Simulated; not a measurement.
I need energies of removing a hydrogen of C₂H₅NSi, SMILES [SiH3]C1=NC1. Use the Python package of the program (0.2.0). Settings (for the species named): r2scan0, cc-pVDZ basis, multiplicity 1.

```yaml
atoms:
  - { symbol: Si, position_ang: [-0.2733, 1.0904, -0.7244] }
  - { symbol: C, position_ang: [0.3392, -0.1150, 0.2768] }
  - { symbol: N, position_ang: [1.2766, -0.4002, 1.0378] }
  - { symbol: C, position_ang: [0.2824, -1.4084, 0.7853] }
  - { symbol: H, position_ang: [-1.5902, 0.6907, -1.3958] }
  - { symbol: H, position_ang: [-0.6645, 2.3998, -0.0035] }
  - { symbol: H, position_ang: [0.5958, 1.5322, -1.8575] }
  - { symbol: H, position_ang: [0.5560, -2.2487, 0.1878] }
  - { symbol: H, position_ang: [-0.4334, -1.5872, 1.6764] }
```

`c2h5nsi_bde.py`
```python
import dft as az

BASIS_SET = "cc-pVDZ"
XC = "r2scan0"


def single_point(molecule, charge=0, unpaired=0):
    calc = molecule.calculation().basis(gaussian=BASIS_SET).functional(XC).accuracy("medium")
    if charge:
        calc = calc.charge(charge)
    if unpaired:
        calc = calc.spin("collinear", total=unpaired)
    report = calc.run(threads=1, pin="off").report
    if report["published_state_doubts"]:
        print("  doubts:", report["published_state_doubts"])
    return report["free_energy_ev"]

GEOMETRY = """
Si   -0.27330    1.09040   -0.72440
C     0.33920   -0.11500    0.27680
N     1.27660   -0.40020    1.03780
C     0.28240   -1.40840    0.78530
H    -1.59020    0.69070   -1.39580
H    -0.66450    2.39980   -0.00350
H     0.59580    1.53220   -1.85750
H     0.55600   -2.24870    0.18780
H    -0.43340   -1.58720    1.67640
"""

def without(molecule, index):
    rest = az.Crystal.molecule()
    for i, site in enumerate(molecule.cartesian_sites):
        if i != index:
            rest = rest.atom(site.symbol, site.position_ang)
    return rest

geometry = az.Crystal.molecule()
for line in GEOMETRY.strip().splitlines():
    symbol, *xyz = line.split()
    geometry = geometry.atom(symbol, [float(v) for v in xyz])

whole = single_point(geometry, 0)
hydrogen = single_point(az.Crystal.molecule().atom("H", (0, 0, 0)), 0, 1)
print(f"E(molecule) = {whole:.5f} eV, E(H) = {hydrogen:.5f} eV")
for index in [6, 8]:
    radical = single_point(without(geometry, index), 0, 1)
    print(f"H{index}: homolysis {23.060548 * (radical + hydrogen - whole):.1f} kcal/mol")
    anion = single_point(without(geometry, index), -1)
    print(f"H{index}: loss of a proton {23.060548 * (anion - whole):.1f} kcal/mol")
```

Running `python c2h5nsi_bde.py` prints:
```text
E(molecule) = -11516.46930 eV, E(H) = -13.58463 eV
H6: homolysis 85.4 kcal/mol
H6: loss of a proton 368.4 kcal/mol
H8: homolysis 103.7 kcal/mol
H8: loss of a proton 430.9 kcal/mol
```

These settings explore the input space; basis and method may be short of convergence. The geometry is a force-field or estimated start, not a minimum of this method, and the basis set is short of its limit. All parts are taken at fixed geometry, without zero-point energy. Anions want diffuse functions, which this basis lacks. Run time: 26 s on 1 thread of Arm Neoverse V2, with other jobs on the host, peak memory 0.28 GiB.
